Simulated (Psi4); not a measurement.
# CuCl (cuprous chloride): LDA0/cc-pVTZ (density fitting)

Aim: the vertical electron affinity of CuCl (cuprous chloride) at LDA0/cc-pVTZ (density fitting), from 2 runs. 

The results are computed with Psi4 1.11.

5 further runs of the same task are left out: 3 that didn't finish, 2 set aside as unsound or not needed.

### Step 1. Starting point

The species is CuCl (2 atoms), meant as a singlet with charge 0. SMILES: `[Cl][Cu]`. The coordinates come from a PBE0-D4/def2-TZVP relaxation.

Bond lengths: Cl1–Cu2 2.076 Å.

### Step 2. Energy and forces at LDA0/cc-pVTZ (density fitting)

The input, clcu.inp:

```
memory 1600 MB

molecule {
  0 1
  Cl     1.69754098    -0.65233346     0.84357374
  Cu    -1.64179406     0.53857195    -0.83601484
  units bohr
  symmetry c1
  no_reorient
  no_com
}


gradient('lda0/cc-pVTZ')
print_variables()
```

On the command line:

```
$ psi4 clcu.inp clcu.out -n 1
```

clcu.out:

```text
[...]
  Running in c1 symmetry.
[...]
  Nuclear repulsion =  125.667077138529862
[...]
  Multiplicity = 1
[...]
  Nalpha       = 23
  Nbeta        = 23
[...]
    Number of basis functions: 102
[...]
   @DF-RKS iter   1: -2093.61152854270904    9.66044e-01   4.63105e-02 ADIIS/DIIS
[...]
   @DF-RKS iter  14: -2097.05516195752716   -1.81899e-12   2.46970e-09 DIIS
[...]
    Orbital Energies [Eh]
    ---------------------
    Doubly Occupied:
       1A   -322.836322     2A   -101.411734     3A    -38.863770
       4A    -34.071107     5A    -34.070810     6A    -34.070810
       7A     -9.445985     8A     -7.206727     9A     -7.202329
      10A     -7.202329    11A     -4.343745    12A     -2.838435
      13A     -2.833000    14A     -2.833000    15A     -0.770965
      16A     -0.370277    17A     -0.340199    18A     -0.340199
      19A     -0.316251    20A     -0.316249    21A     -0.282877
      22A     -0.271568    23A     -0.271568
[...]
  @DF-RKS Final Energy: -2097.05516195752716
   => Energetics <=
    Nuclear Repulsion Energy =            125.6670771385298622
    One-Electron Energy =               -3174.1425805299841159
    Two-Electron Energy =                1019.8268362521706649
    DFT Exchange-Correlation Energy =     -68.4064948182434165
    Empirical Dispersion Energy =           0.0000000000000000
    VV10 Nonlocal Energy =                  0.0000000000000000
    Total Energy =                      -2097.0551619575271616
[...]
 Multipole Moments:
 ------------------------------------------------------------------------------------
     Multipole            Electronic (a.u.)      Nuclear  (a.u.)        Total (a.u.)
 ------------------------------------------------------------------------------------
 L = 1.  Multiply by 2.5417464519 to convert [e a0] to [Debye]
 Dipole X            :         17.0665618          -18.7538311           -1.6872692
 Dipole Y            :         -3.9271877            4.5289177            0.6017300
 Dipole Z            :          9.0550293           -9.9036768           -0.8486474
 Magnitude           :                                                    1.9822106
[...]
  -Total Gradient:
     Atom            X                  Y                   Z
    ------   -----------------  -----------------  -----------------
       1        0.005727412983    -0.002042564502     0.002880722502
       2       -0.005778829478     0.002060901160    -0.002906583558
[...]
```

It took 32 s on 1 thread of AMD EPYC 7R13 (Zen 3), shared host; peak memory 0.77 GiB.

### Step 3. The doublet anion, same level

The input, clcu.xyz:

```xyz
2
ClCu
Cl     0.898300    -0.345200     0.446400
Cu    -0.868800     0.285000    -0.442400
```

The input, run.py:

```python
import psi4

psi4.set_memory(1600000000)
psi4.set_num_threads(1)
psi4.set_output_file('clcu.out', False)

with open('clcu.xyz') as f:
    atoms = ''.join(f.readlines()[2:])
m = psi4.geometry('-1 2\n' + atoms + 'symmetry c1\nno_reorient\nno_com')

psi4.set_options(dict(reference='uks'))

result = psi4.gradient('lda0/cc-pVTZ')
print('gradient / Eh bohr^-1')
print(result.np.round(6))
```

On the command line:

```
$ python run.py
```

clcu.out:

```text
[...]
  Running in c1 symmetry.
[...]
  Nuclear repulsion =  125.667077291083601
[...]
  Multiplicity = 2
[...]
  Nalpha       = 24
  Nbeta        = 23
[...]
    Number of basis functions: 102
[...]
   @DF-UKS iter   1: -2093.31616949647150    1.26140e+00   4.72823e-02 ADIIS/DIIS
[...]
   @DF-UKS iter  15: -2097.09687559674830   -4.09273e-12   7.77612e-09 DIIS
[...]
   @S^2 Observed:                7.534108045E-01
[...]
    Orbital Energies [Eh]
    ---------------------
    Alpha Occupied:
       1A   -322.595648     2A   -101.218186     3A    -38.627137
       4A    -33.835058     5A    -33.833102     6A    -33.833102
       7A     -9.254092     8A     -7.013799     9A     -7.010985
      10A     -7.010985    11A     -4.104430    12A     -2.598597
      13A     -2.593089    14A     -2.593089    15A     -0.585804
      16A     -0.174262    17A     -0.129534    18A     -0.129534
      19A     -0.076606    20A     -0.076604    21A     -0.060683
      22A     -0.060573    23A     -0.060573    24A      0.027530
    Alpha Virtual:
      25A      0.163072    26A      0.163072    27A      0.200968
[...]
  @DF-UKS Final Energy: -2097.09687559674830
   => Energetics <=
    Nuclear Repulsion Energy =            125.6670772910836007
    One-Electron Energy =               -3184.3005747452398282
    Two-Electron Energy =                1030.0724368326784770
    DFT Exchange-Correlation Energy =     -68.5358149752703270
    Empirical Dispersion Energy =           0.0000000000000000
    VV10 Nonlocal Energy =                  0.0000000000000000
    Total Energy =                      -2097.0968755967483048
[...]
 Multipole Moments:
 ------------------------------------------------------------------------------------
     Multipole            Electronic (a.u.)      Nuclear  (a.u.)        Total (a.u.)
 ------------------------------------------------------------------------------------
 L = 1.  Multiply by 2.5417464519 to convert [e a0] to [Debye]
 Dipole X            :         19.4483518          -18.7538310            0.6945208
 Dipole Y            :         -4.7296640            4.5289176           -0.2007463
 Dipole Z            :         10.2632406           -9.9036767            0.3595639
 Magnitude           :                                                    0.8074307
[...]
  -Total Gradient:
     Atom            X                  Y                   Z
    ------   -----------------  -----------------  -----------------
       1       -0.014809294460     0.005281431367    -0.007448645193
       2        0.014758378957    -0.005263273377     0.007423036118
[...]
```

Standard output:

```text
gradient / Eh bohr^-1
[[-0.014809  0.005281 -0.007449]
 [ 0.014758 -0.005263  0.007423]]
```

Run time: 36 s. Hardware: 1 thread of AMD EPYC 7R13 (Zen 3), shared host; peak memory 0.77 GiB.

### Step 4. What came out

Level: LDA0/cc-pVTZ (density fitting).

```
                                         quantity           value
                       singlet CuCl: total energy  -2097.05516 Eh
                      singlet CuCl: dipole moment          5.04 D
                        singlet CuCl: HOMO energy        -7.39 eV
                        singlet CuCl: LUMO energy        -2.94 eV
                      singlet CuCl: HOMO–LUMO gap         4.45 eV
           singlet CuCl: largest force on an atom      0.349 eV/Å
                      doublet anion: total energy  -2097.09688 Eh
doublet anion: HOMO energy (highest over α and β)         0.75 eV
 doublet anion: LUMO energy (lowest over α and β)         3.13 eV
                              doublet anion: ⟨S²⟩           0.753
          doublet anion: largest force on an atom      0.895 eV/Å
vertical electron affinity (to the doublet anion)        1.135 eV
```

What this shows: At fixed nuclei the extra electron is bound by 1.14 eV (26 kcal/mol). The basis has no diffuse functions, so the error can be as large as this value. The largest force (singlet CuCl) is 0.35 eV/Å: the shape isn't a stationary point for this species at this level. The HOMO (doublet anion) lies at positive energy, 0.75 eV; only total energies tell whether the electron is bound.
